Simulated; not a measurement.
# SiB4C: a trial structure relaxed, part 2 of 3

Where does this trial cell of SiB4C go when cell and atoms are let free?

DFT PBE, scalar-relativistic, plane waves, PAW. Earlier steps stand in the parts before.

## Step 4: Rough relaxation on the coarse mesh

Contents of input.yaml:

```yaml
crystal:
  lattice:
    - [3.31525477, 0.0, 0.0]
    - [0.0, 3.31525477, 0.0]
    - [0.0, 0.0, 4.69415959]
  atoms:
    - { symbol: Si, position: [0.5, 0.5, 0.5] }
    - { symbol: B, position: [0.5, 0.0, 0.74581248] }
    - { symbol: B, position: [0.0, 0.5, 0.25418752] }
    - { symbol: B, position: [0.5, 0.0, 0.25418752] }
    - { symbol: B, position: [0.0, 0.5, 0.74581248] }
    - { symbol: C, position: [0.0, 0.0, 0.0] }
basis:
  ecutwfc: 420
kpoints:
  mp_grid: { grid: [6, 6, 4] }
hamiltonian:
  xc: pbe
scf:
  occupations: { method: gaussian, width: 0.1 }
  lower_state_search: "off"
output:
  forces: true
  stress: true
  eigenvalues: true
relax:
  adjacent_minimum: "off"
  f_tol: 0.04
  max_steps: 70
  cell: { stress_tol: 0.4 }
```

On the command line:

```sh
$ dft run input.yaml --threads 1 --pin off --max-ram 2560MiB --backend cpu --events-out ev --progress --plain --runs-dir out
```

Log:

```text
Warning: RAYON_NUM_THREADS=1 ignored (pool sized by the plan → 1); use --threads N
Engine: dft, x86_64-unknown-linux-gnu
Pseudopotentials: kind: paw
Pseudopotential: Si, paw, valence charge 4, recommended cutoff 420 eV (normal), Si.paw
Pseudopotential: B, paw, valence charge 3, recommended cutoff 420 eV (normal), B.paw
Pseudopotential: C, paw, valence charge 4, recommended cutoff 420 eV (normal), C.paw
Functional definition: PBE
  parameter kappa = 0.804
  parameter beta = 0.06672455060314922
  exchange = pbe_x(kappa = kappa, mu = beta*pi^2/3)
  correlation = pbe_c(beta = beta)
Crystal: 6 atoms, lattice volume = 51.593 Å³
Basis set: ecut = 420 eV, 1023 PW (Γ), exchange–correlation on 48×48×64 points (8 copies of the dense FFT grid, shifted against one another)
Bands: 16, of which v1, the nominal top of the filled ones, is band 10 counted from 1 (9 counted from 0)
Symmetry: 16 space group operations
Space group: P4/mmm (ITA 123), of the structure as read, at distance tolerance 3.7e-5 Å
k-points: 30 of 144
Non-local potential: Si, projectors of the file, l = 0: 2, l = 1: 2, l = 2: 2
Non-local potential: B, projectors of the file, l = 0: 2, l = 1: 2, l = 2: 1
Non-local potential: C, projectors of the file, l = 0: 2, l = 1: 2, l = 2: 1
PAW form: soft (Blöchl's): semilocal exchange-correlation on the pseudo side does not see the compensation charge
PAW one-centre angular grid: Si, 110 points (default); XC on 64 Gauss nodes
PAW one-centre angular grid: B, 110 points (default); XC on 64 Gauss nodes
PAW one-centre angular grid: C, 110 points (default); XC on 64 Gauss nodes
Initial density: superposition of atomic densities (neutral atoms: chi_scale 0, normalization atom), corrected by the library's trained network
Initial wavefunctions: pseudopotential atomic-orbital guess
Functional: x = pbe(κ = 0.804, μ = 0.2195149727645171), c = pbe(β = 0.06672455060314922)
SCF iter   1: F=—  HF=-1500.494774 eV  |F-HF|=—  |Δ(HF+E_count)|=         —  Δρ=7.21e-3  dr2=3.92e-2  ethr=1.77e-3  ⟨swp⟩=5.1  Hψ=2643  notcnv=0  defer=4
preconditioner: auto → Kerker (q_TF=auto, 2.330 Å⁻¹)  [metal: Δε(μ)=0.033 eV  Ē_g=9.907 eV  σ=0.100 eV  W_gap=0.18  n_scr=14 (ndim 8)  ℏωp=23.1 eV  f_vac=0.000  D(μ)=2.66/eV (n_scr^D=28)]
SCF iter   2: F=—  HF=-1500.487369 eV  |F-HF|=—  |Δ(HF+E_count)|=   7.41e-3  Δρ=4.33e-3  dr2=1.29e-2  ethr=1.96e-4  ⟨swp⟩=1.0  Hψ=720  notcnv=0  defer=4
SCF iter   3: F=—  HF=-1500.483939 eV  |F-HF|=—  |Δ(HF+E_count)|=   3.43e-3  Δρ=7.43e-4  dr2=3.45e-4  ethr=6.44e-5  ⟨swp⟩=2.7  Hψ=715  notcnv=0  defer=4
SCF iter   4: F=—  HF=-1500.483898 eV  |F-HF|=—  |Δ(HF+E_count)|=   4.19e-5  Δρ=3.26e-4  dr2=4.09e-5  ethr=1.72e-6  ⟨swp⟩=2.5  Hψ=703  notcnv=0  defer=4
SCF iter   5: F=—  HF=-1500.483893 eV  |F-HF|=—  |Δ(HF+E_count)|=   4.83e-6  Δρ=6.21e-5  dr2=5.34e-6  ethr=2.05e-7  ⟨swp⟩=2.7  Hψ=742  notcnv=0  defer=4
SCF iter   6: F=—  HF=-1500.483892 eV  |F-HF|=—  |Δ(HF+E_count)|=   3.62e-7  Δρ=1.89e-5  dr2=3.70e-7  ethr=2.67e-8  ⟨swp⟩=2.5  Hψ=638  notcnv=0  defer=4
SCF iter   7: F=-1500.483892 eV  HF=-1500.483892 eV  |F-HF|=2.66e-9  |Δ(HF+E_count)|=   1.26e-7  Δρ=3.65e-6  dr2=9.00e-9  ethr=5.00e-10  ⟨swp⟩=7.7  Hψ=2087  notcnv=0
SCF 1 converged in 7 iterations: F = -1500.483892 eV  dr2 = 9.00e-9
relax step   1: F+E_penalty+E_count = -1500.48389244 eV  Δ(F+E_penalty+E_count) = +0.000e0 eV  max|allowed force component| = 1.950e0 eV/Å  Δτ_max = 0.0000 Å  P = -2.516 GPa  Ω = 51.593 Å³  (7 SCF iters, dr2 threshold 1.00e-7 eV, accepted)
Crystal: 6 atoms, lattice volume = 49.875 Å³
Basis set: ecut = 420 eV, 999 PW (Γ), exchange–correlation on 48×48×64 points (8 copies of the dense FFT grid, shifted against one another)
Initial density: handed on by an earlier stage of this run
Initial wavefunctions: those handed on with the density
iter 1 solved again at ethr=5.91e-4 eV; its pass at ethr=3.10e-3 eV (dr2=1.18e-1 eV) is discarded
SCF iter   1: F=—  HF=-1501.198765 eV  |F-HF|=—  |Δ(HF+E_count)|=         —  Δρ=1.13e-2  dr2=1.16e-1  ethr=5.91e-4  ⟨swp⟩=1.0  Hψ=3341  notcnv=0
preconditioner: auto → none  [metal: Δε(μ)=0.060 eV  Ē_g=10.228 eV  σ=0.100 eV  W_gap=0.32  n_scr=6 (ndim 8)  ℏωp=23.5 eV  f_vac=0.000  D(μ)=2.62/eV (n_scr^D=28)]
SCF iter   2: F=—  HF=-1501.175973 eV  |F-HF|=—  |Δ(HF+E_count)|=   2.28e-2  Δρ=4.96e-3  dr2=2.39e-2  ethr=5.81e-4  ⟨swp⟩=2.3  Hψ=877  notcnv=0
SCF iter   3: F=—  HF=-1501.170946 eV  |F-HF|=—  |Δ(HF+E_count)|=   5.03e-3  Δρ=2.56e-3  dr2=1.96e-3  ethr=1.20e-4  ⟨swp⟩=1.8  Hψ=706  notcnv=0
SCF iter   4: F=—  HF=-1501.170851 eV  |F-HF|=—  |Δ(HF+E_count)|=   9.46e-5  Δρ=4.81e-4  dr2=6.16e-5  ethr=9.79e-6  ⟨swp⟩=2.2  Hψ=735  notcnv=0
SCF iter   5: F=—  HF=-1501.170883 eV  |F-HF|=—  |Δ(HF+E_count)|=   3.24e-5  Δρ=7.51e-5  dr2=1.30e-6  ethr=3.08e-7  ⟨swp⟩=2.1  Hψ=757  notcnv=0
SCF iter   6: F=-1501.170884 eV  HF=-1501.170884 eV  |F-HF|=8.32e-9  |Δ(HF+E_count)|=   6.12e-7  Δρ=1.04e-5  dr2=3.54e-8  ethr=3.00e-9  ⟨swp⟩=6.4  Hψ=2259  notcnv=0
SCF 2 converged in 6 iterations: F = -1501.170884 eV  dr2 = 3.54e-8
relax step   2: F+E_penalty+E_count = -1501.17088411 eV  Δ(F+E_penalty+E_count) = -6.870e-1 eV  max|allowed force component| = 2.067e0 eV/Å  Δτ_max = 0.0768 Å  P = -2.596 GPa  Ω = 49.875 Å³  energy of the carried Pulay correction = +2.746e-3 eV  (6 SCF iters, dr2 threshold 6.00e-7 eV, accepted)
Crystal: 6 atoms, lattice volume = 46.543 Å³
Basis set: ecut = 420 eV, 919 PW (Γ), exchange–correlation on 48×48×64 points (8 copies of the dense FFT grid, shifted against one another)
SCF iter   1: F=—  HF=-1502.980567 eV  |F-HF|=—  |Δ(HF+E_count)|=         —  Δρ=4.21e-2  dr2=2.27e0  ethr=3.10e-3  ⟨swp⟩=7.4  Hψ=2915  notcnv=0
preconditioner: auto → none  [metal: Δε(μ)=0.056 eV  Ē_g=11.188 eV  σ=0.100 eV  W_gap=0.31  n_scr=6 (ndim 8)  ℏωp=24.3 eV  f_vac=0.000  D(μ)=2.16/eV (n_scr^D=20)]
SCF iter   2: F=—  HF=-1502.630604 eV  |F-HF|=—  |Δ(HF+E_count)|=   3.50e-1  Δρ=1.87e-2  dr2=4.78e-1  ethr=3.10e-3  ⟨swp⟩=3.0  Hψ=1117  notcnv=0  defer=35
SCF iter   3: F=—  HF=-1502.514247 eV  |F-HF|=—  |Δ(HF+E_count)|=   1.16e-1  Δρ=8.02e-3  dr2=1.90e-2  ethr=2.39e-3  ⟨swp⟩=2.2  Hψ=835  notcnv=0  defer=33
SCF iter   4: F=—  HF=-1502.512570 eV  |F-HF|=—  |Δ(HF+E_count)|=   1.68e-3  Δρ=2.50e-3  dr2=5.49e-3  ethr=9.49e-5  ⟨swp⟩=2.5  Hψ=791  notcnv=0  defer=33
SCF iter   5: F=—  HF=-1502.511515 eV  |F-HF|=—  |Δ(HF+E_count)|=   1.06e-3  Δρ=7.67e-4  dr2=4.49e-4  ethr=2.74e-5  ⟨swp⟩=1.7  Hψ=554  notcnv=0  defer=33
SCF iter   6: F=—  HF=-1502.511463 eV  |F-HF|=—  |Δ(HF+E_count)|=   5.22e-5  Δρ=7.35e-5  dr2=2.12e-6  ethr=2.25e-6  ⟨swp⟩=2.4  Hψ=678  notcnv=0  defer=33
SCF iter   7: F=—  HF=-1502.511463 eV  |F-HF|=—  |Δ(HF+E_count)|=   3.68e-7  Δρ=3.00e-5  dr2=8.51e-7  ethr=3.00e-9  ⟨swp⟩=9.6  Hψ=2615  notcnv=0
SCF iter   8: F=-1502.511463 eV  HF=-1502.511463 eV  |F-HF|=1.39e-8  |Δ(HF+E_count)|=   1.76e-7  Δρ=4.78e-6  dr2=1.81e-8  ethr=3.00e-9  ⟨swp⟩=4.1  Hψ=1472  notcnv=0
the search or the solves at the SCF's close seem to have found levels that the self-consistency loop had missed (the run counts 2). By its estimate they hold under 1e-12 electrons; where the run keeps them, the occupations were computed again with them
SCF 3 converged in 8 iterations: F = -1502.511463 eV  dr2 = 1.81e-8
relax step   3: F+E_penalty+E_count = -1502.51146279 eV  Δ(F+E_penalty+E_count) = -1.341e0 eV  max|allowed force component| = 1.001e-1 eV/Å  Δτ_max = 0.1966 Å  P = +1.947 GPa  Ω = 46.543 Å³  energy of the carried Pulay correction = +8.348e-3 eV  (8 SCF iters, dr2 threshold 6.00e-7 eV, accepted)
[... from here on, the SCF cycles and remarks between the steps are left out ...]
relax step   4: F+E_penalty+E_count = -1502.69292644 eV  Δ(F+E_penalty+E_count) = -1.815e-1 eV  max|allowed force component| = 1.387e-1 eV/Å  Δτ_max = 0.0009 Å  P = -1.967 GPa  Ω = 46.653 Å³  energy of the carried Pulay correction = +8.156e-3 eV  (6 SCF iters, dr2 threshold 6.00e-7 eV, accepted)
relax step   5: F+E_penalty+E_count = -1502.79893743 eV  Δ(F+E_penalty+E_count) = -1.060e-1 eV  max|allowed force component| = 6.073e-1 eV/Å  Δτ_max = 0.0111 Å  P = +0.824 GPa  Ω = 45.077 Å³  energy of the carried Pulay correction = +1.093e-2 eV  (6 SCF iters, dr2 threshold 6.00e-7 eV, accepted)
relax step   6: F+E_penalty+E_count = -1503.23430721 eV  Δ(F+E_penalty+E_count) = -4.354e-1 eV  max|allowed force component| = 3.987e-1 eV/Å  Δτ_max = 0.0530 Å  P = +3.045 GPa  Ω = 43.869 Å³  energy of the carried Pulay correction = +1.313e-2 eV  (6 SCF iters, dr2 threshold 6.00e-7 eV, accepted)
relax step   7: F+E_penalty+E_count = -1503.45575066 eV  Δ(F+E_penalty+E_count) = -2.214e-1 eV  max|allowed force component| = 3.372e-1 eV/Å  Δτ_max = 0.0484 Å  P = +5.457 GPa  Ω = 43.427 Å³  energy of the carried Pulay correction = +1.394e-2 eV  (6 SCF iters, dr2 threshold 6.00e-7 eV, accepted)
relax step   8: F+E_penalty+E_count = -1503.17175222 eV  Δ(F+E_penalty+E_count) = +2.840e-1 eV  max|allowed force component| = 5.239e-1 eV/Å  Δτ_max = 0.0301 Å  P = -14.618 GPa  Ω = 48.392 Å³  energy of the carried Pulay correction = +5.193e-3 eV  (6 SCF iters, dr2 threshold 6.00e-7 eV, rejected (line search))
relax step   9: F+E_penalty+E_count = -1503.48168014 eV  Δ(F+E_penalty+E_count) = -2.593e-2 eV  max|allowed force component| = 6.982e-2 eV/Å  Δτ_max = 0.0139 Å  P = +1.321 GPa  Ω = 44.133 Å³  energy of the carried Pulay correction = +1.264e-2 eV  (7 SCF iters, accepted)
relax step  10: F+E_penalty+E_count = -1503.48264810 eV  Δ(F+E_penalty+E_count) = -9.680e-4 eV  max|allowed force component| = 2.493e-2 eV/Å  Δτ_max = 0.0038 Å  P = -0.318 GPa  Ω = 44.397 Å³  energy of the carried Pulay correction = +1.216e-2 eV  (6 SCF iters, dr2 threshold 6.00e-7 eV, accepted)
relax step  11: F+E_penalty+E_count = -1503.48357948 eV  Δ(F+E_penalty+E_count) = -9.314e-4 eV  max|allowed force component| = 1.819e-2 eV/Å  Δτ_max = 0.0015 Å  P = +0.052 GPa  Ω = 44.345 Å³  energy of the carried Pulay correction = +1.226e-2 eV  (6 SCF iters, dr2 threshold 6.00e-7 eV, accepted)
relax step  12: F+E_penalty+E_count = -1503.48371980 eV  Δ(F+E_penalty+E_count) = -1.403e-4 eV  max|allowed force component| = 3.297e-4 eV/Å  Δτ_max = 0.0008 Å  P = +0.014 GPa  Ω = 44.349 Å³  energy of the carried Pulay correction = +1.225e-2 eV  (6 SCF iters, dr2 threshold 6.00e-7 eV, accepted)
relax step  13: F+E_penalty+E_count = -1503.51692738 eV  Δ(F+E_penalty+E_count) = -3.321e-2 eV  max|allowed force component| = 8.685e-3 eV/Å  Δτ_max = 0.0000 Å  P = +0.563 GPa  Ω = 44.349 Å³  stress off target by 1.92e0 GPa  SCF on the basis re-selected at this cell (its energy is not comparable with the rows above)  (6 SCF iters)
relax step  14: F+E_penalty+E_count = -1503.51747530 eV  Δ(F+E_penalty+E_count) = -5.479e-4 eV  max|allowed force component| = 9.540e-4 eV/Å  Δτ_max = 0.0000 Å  P = +0.005 GPa  Ω = 44.446 Å³  energy of the carried Pulay correction = -2.020e-4 eV  (6 SCF iters, dr2 threshold 6.00e-7 eV, accepted)
iter 1 solved again at ethr=1.97e-7 eV; its pass at ethr=3.10e-3 eV (dr2=3.94e-5 eV) is discarded
SCF iter   1: F=—  HF=-1503.517632 eV  |F-HF|=—  |Δ(HF+E_count)|=         —  Δρ=1.14e-5  dr2=6.29e-9  ethr=1.97e-7  ⟨swp⟩=3.0  Hψ=3848  notcnv=0
eigensolver tolerance schedule: the retry pair's looser diagonalisation over-reported the residual by 6267.63 of it (diagonalisation noise at 0.66 of the residual, at the tolerance the schedule requests for it); recorded, not acted on — ethr = c·dr2/N_el stays at c = 1.0e-1
preconditioner: auto → none  [metal: Δε(μ)=0.086 eV  Ē_g=11.573 eV  σ=0.100 eV  W_gap=0.45  n_scr=8 (ndim 8)  ℏωp=24.9 eV  f_vac=0.000  D(μ)=1.23/eV (n_scr^D=6)]
SCF iter   2: F=—  HF=-1503.517636 eV  |F-HF|=—  |Δ(HF+E_count)|=   4.37e-6  Δρ=5.67e-6  dr2=1.75e-9  ethr=3.14e-11  ⟨swp⟩=3.2  Hψ=937  notcnv=0
iter 3 did not close the SCF: its close was put off for the readings that it lacked (scf_convergence_deferred on its scf_iter line)
SCF iter   3: F=-1503.517636 eV  HF=-1503.517636 eV  |F-HF|=9.51e-10  |Δ(HF+E_count)|=   1.36e-8  Δρ=1.71e-6  dr2=4.38e-10  ethr=8.76e-12  ⟨swp⟩=2.6  Hψ=751  notcnv=0
iter 4 did not close the SCF: its close was put off for the readings that it lacked (scf_convergence_deferred on its scf_iter line)
SCF iter   4: F=-1503.517636 eV  HF=-1503.517636 eV  |F-HF|=7.50e-12  |Δ(HF+E_count)|=   1.17e-9  Δρ=3.14e-7  dr2=2.50e-11  ethr=2.19e-12  ⟨swp⟩=2.5  Hψ=699  notcnv=0
iter 5 did not close the SCF: its close was put off for the readings that it lacked (scf_convergence_deferred on its scf_iter line)
SCF iter   5: F=-1503.517636 eV  HF=-1503.517636 eV  |F-HF|=4.09e-12  |Δ(HF+E_count)|=  1.71e-11  Δρ=1.09e-7  dr2=7.32e-12  ethr=1.00e-12  ⟨swp⟩=1.0  Hψ=480  notcnv=0
iter 6 did not close the SCF: its close was put off for the readings that it lacked (scf_convergence_deferred on its scf_iter line)
SCF iter   6: F=-1503.517636 eV  HF=-1503.517636 eV  |F-HF|=0.00e0  |Δ(HF+E_count)|=  9.09e-13  Δρ=3.20e-8  dr2=2.75e-13  ethr=1.00e-12  ⟨swp⟩=1.0  Hψ=480  notcnv=0
SCF iter   7: F=-1503.517636 eV  HF=-1503.517636 eV  |F-HF|=2.27e-13  |Δ(HF+E_count)|=  6.82e-13  Δρ=6.76e-9  dr2=2.72e-14  ethr=1.00e-12  ⟨swp⟩=1.2  Hψ=1143  notcnv=0
SCF 15 converged in 7 iterations: F = -1503.517636 eV  dr2 = 2.72e-14
relax step  15: F+E_penalty+E_count = -1503.51763597 eV  Δ(F+E_penalty+E_count) = -1.607e-4 eV  max|allowed force component| = 9.059e-4 eV/Å  Δτ_max = 0.0000 Å  P = +0.009 GPa  Ω = 44.446 Å³  stress off target by 2.15e-2 GPa  SCF on the basis re-selected at this cell (its energy is not comparable with the rows above)  (7 SCF iters)
basis re-selected at this cell: Δ(F+E_penalty+E_count) = -1.607e-4 eV, ΔP = +0.003 GPa vs the last step (what re-selecting the basis moved, of the pressure what is left beyond the Pulay correction that the steps carried, after the strain that the cell walked since its last selection, with what the two solves' SCF thresholds leave and, on support functions, any second-order correction that the steps lacked; it is no measure of the basis error at this ecutwfc). This SCF's stress stands 2.15e-2 GPa from its target on what of the cell is left free (relax.cell.stress_tol is 4.00e-1 GPa) and its largest allowed force component is 9.06e-4 eV/Å (relax.f_tol is 4.00e-2 eV/Å): within both
SCF converged after 7 iterations
Free energy (F): -1503.517636 eV
Harris-Foulkes:  -1503.517636 eV  (|F-HF|=2.27e-13)
Internal energy: -1503.511477 eV  (E = F + TS)
E sigma→0 (E₀):  -1503.514556 eV
Entropy (-TS):   -0.006159 eV (-1.027 meV/atom)
Fermi energy:    12.787611 eV
--- Per-component energies (eV) ---
  E_band       = 98.792361
  E_kinetic    = 327.377574
  E_local      = -136.839877  (includes V_loc(G=0)·N_el)
  E_nonlocal   = 97.198769
  E_hartree    = 45.839624
  E_xc         = -233.883305
  E_vxc        = -262.084918  (∫ρ·V_xc dr)
  E_paw        = -925.171474  (= ΣΔE_a)
  E_vpaw       = -18.538442  (= ΣTr[D̂ρ^β])
  E_aug_tail   = 0.000006  (compensation charges beyond the density's cutoff)
  E_ewald      = -678.032793
  E_smearing   = -0.006159  (= −TS)
  E_closure    = 0.000000  (closes the sum)
  Σ components = -1503.517636   (vs F -1503.517636, Δ=0.00e0)
--- Forces (eV/Å), atoms counted from 1 ---
  atom   1  Si     0.00000000     0.00000000     0.00000000
  atom   2  B      0.00000000     0.00000000    -0.00090592
  atom   3  B      0.00000000     0.00000000     0.00090592
  atom   4  B      0.00000000     0.00000000     0.00090592
  atom   5  B     -0.00000000     0.00000000    -0.00090592
  atom   6  C     -0.00000000    -0.00000000     0.00000000
  max |Σ_I F_I| component: 5.55e-17 eV/Å
--- Stress (GPa, compression-positive) ---
        0.002161       0.000000       0.000000
        0.000000       0.002161       0.000000
        0.000000       0.000000       0.021502
  P = ⅓ Tr σ = 0.0086 GPa (0.086 kbar)
--- Band table (eV; the first three rows and the last of 30) ---
  k-point 0: bands = ["-6.0173", "-1.4128", "-1.1231", "6.8191", "6.8191", "7.3899", "10.7485", "10.7485", "12.5301", "13.5615", "13.8119", "14.1661", "14.1661", "16.0735", "17.9667", "18.0930"]
  k-point 1: bands = ["-5.8936", "-2.7777", "0.7927", "5.8886", "6.8896", "6.8896", "10.3480", "10.3480", "13.5923", "13.6143", "13.7724", "14.9421", "14.9421", "15.9075", "18.1662", "18.3685"]
  k-point 2: bands = ["-5.7395", "-3.3977", "2.9343", "3.6234", "6.9677", "6.9677", "10.0140", "10.0140", "13.6539", "13.7014", "14.8729", "15.0870", "15.8275", "15.8275", "18.2437", "19.6846"]
  k-point 29: bands = ["-1.1680", "2.6181", "2.6181", "2.8871", "3.3604", "3.8408", "5.1591", "5.1591", "10.2820", "10.2820", "12.6935", "13.0813", "13.0813", "13.6928", "14.2836", "16.1421"]
--- Relaxed structure (13 steps of the walk, 12 accepted, 2 SCFs on fresh bases) ---
  F+E_penalty+E_count = -1503.51763597 eV   max|allowed force component| = 9.059e-4 eV/Å   (the final SCF, on the basis selected at the relaxed cell)
  cell:  # Å, volume = 44.4464 Å³
    - [2.8181251723484135, -1.9402250045010975e-33, 0.0]
    - [-1.9402250045010975e-33, 2.8181251723484135, 0.0]
    - [0.0, 0.0, 5.5964986541607535]
  atoms:
    - { symbol: Si, position: [0.5, 0.5, 0.5] }
    - { symbol: B, position: [0.5, -1.0249475749270864e-35, 0.7838504801508026] }
    - { symbol: B, position: [-7.443161724931764e-35, 0.5, 0.21614951984919734] }
    - { symbol: B, position: [0.5, -1.2972583697416701e-35, 0.21614951984919734] }
    - { symbol: B, position: [-7.533931989869955e-35, 0.5, 0.7838504801508026] }
    - { symbol: C, position: [1.6974039543441949e-34, -8.434070450507029e-36, -4.965818963227525e-19] }
```

It took 17 s on 1 thread of Intel Xeon 6975P-C (Granite Rapids), shared host; peak memory 0.36 GiB.

Step by step:

| step | energy from step 1 (eV/cell) | largest force component (eV/Å) | pressure (GPa) | volume (Å³) |
| --- | --- | --- | --- | --- |
| 1 | 0.0000 | 1.9501 | -2.52 | 51.59 |
| 2 | -0.6870 | 2.0665 | -2.60 | 49.88 |
| 3 | -2.0276 | 0.1001 | 1.95 | 46.54 |
| 4 | -2.2090 | 0.1387 | -1.97 | 46.65 |
| 5 | -2.3150 | 0.6073 | 0.82 | 45.08 |
| 6 | -2.7504 | 0.3987 | 3.05 | 43.87 |
| 7 | -2.9719 | 0.3372 | 5.46 | 43.43 |
| 8 | -2.6879 | 0.5239 | -14.62 | 48.39 |
| 9 | -2.9978 | 0.0698 | 1.32 | 44.13 |
| 10 | -2.9988 | 0.0249 | -0.32 | 44.40 |
| 11 | -2.9997 | 0.0182 | 0.05 | 44.35 |
| 12 | -2.9998 | 0.0003 | 0.01 | 44.35 |
| 13 | -3.0330 | 0.0087 | 0.56 | 44.35 |
| 14 | -3.0336 | 0.0010 | 0.01 | 44.45 |
| 15 | -3.0337 | 0.0009 | 0.01 | 44.45 |

Step 1 is the start. Steps 13, 15 each repeat the geometry before them on a plane-wave basis chosen anew, so the energy can jump there without any move. Step 8 was tried and not accepted.

|  | before | after | change |
| --- | --- | --- | --- |
| a (Å) | 3.315 | 2.818 | -15.0 % |
| b (Å) | 3.315 | 2.818 | -15.0 % |
| c (Å) | 4.694 | 5.596 | +19.2 % |
| volume (Å³/atom) | 8.60 | 7.41 | -13.9 % |
| shortest distance (Å) | 2.020 | 1.857 | -8.1 % |
| space group (0.01 Å) | P4/mmm | P4/mmm | same |

The run keeps the 16 symmetry operations of the start, so it could not have lowered the symmetry.

## Step 5: Spin check on a coarse mesh

Contents of input.yaml:

```yaml
crystal:
  lattice:
    - [2.8181251723, 0.0, 0.0]
    - [0.0, 2.8181251723, 0.0]
    - [0.0, 0.0, 5.5964986542]
  atoms:
    - { symbol: Si, position: [0.5, 0.5, 0.5] }
    - { symbol: B, position: [0.5, 0.0, 0.7838504802] }
    - { symbol: B, position: [0.0, 0.5, 0.2161495198] }
    - { symbol: B, position: [0.5, 0.0, 0.2161495198] }
    - { symbol: B, position: [0.0, 0.5, 0.7838504802] }
    - { symbol: C, position: [0.0, 0.0, 0.0], spin: 1.0 }
basis:
  ecutwfc: 420
kpoints:
  mp_grid: { grid: [6, 6, 4] }
hamiltonian:
  xc: pbe
scf:
  occupations: { method: gaussian, width: 0.1 }
  lower_state_search: "off"
output:
  forces: true
  stress: true
  eigenvalues: true
  populations: true
magnetization:
  spin_polarized: true
```

On the command line:

```sh
$ dft run input.yaml --threads 1 --pin off --max-ram 2560MiB --backend cpu --events-out ev --progress --plain --runs-dir out
```

Log, shortened:

```text
[...]
SCF converged after 15 iterations
Magnetization: -0.0000 μB (10.0000 up, 10.0000 down)
Absolute magnetization: 0.0000 μB (∫|ρ↑−ρ↓|, with the PAW one-centre terms)
Spin contamination: 0.0000 ħ² per cell (⟨S²⟩ above its minimum at these occupations)
[...]
--- Löwdin populations: 6 sites ---
  site symbol       q [e]    m [muB]
     0     Si      3.0036     0.0000
     1      B      3.1623    -0.0000
     2      B      3.1623    -0.0000
     3      B      3.1623    -0.0000
     4      B      3.1623    -0.0000
     5      C      4.1457    -0.0000
  spilling = 0.010076 (of n_electrons = 20.000000)
```

Run time: 3.5 s. Hardware: 1 thread of Intel Xeon 6975P-C (Granite Rapids), shared host; peak memory 0.37 GiB.

Per atom:

| atom | Löwdin electrons |
| --- | --- |
| Si1 | 3.00 |
| B2 | 3.16 |
| B3 | 3.16 |
| B4 | 3.16 |
| B5 | 3.16 |
| C6 | 4.15 |

The Löwdin counts miss 0.20 of the 20 electrons, which the atomic orbitals do not span, so they are no charges.

The same cell is solved with trial moments on C. The largest site moment that stays is 0.00 μB and the cell's total 0.00 μB. The workflow keeps spin only above 0.25 μB on a site, so the next run goes without spin.

(Part 2 of 3 ends here.)
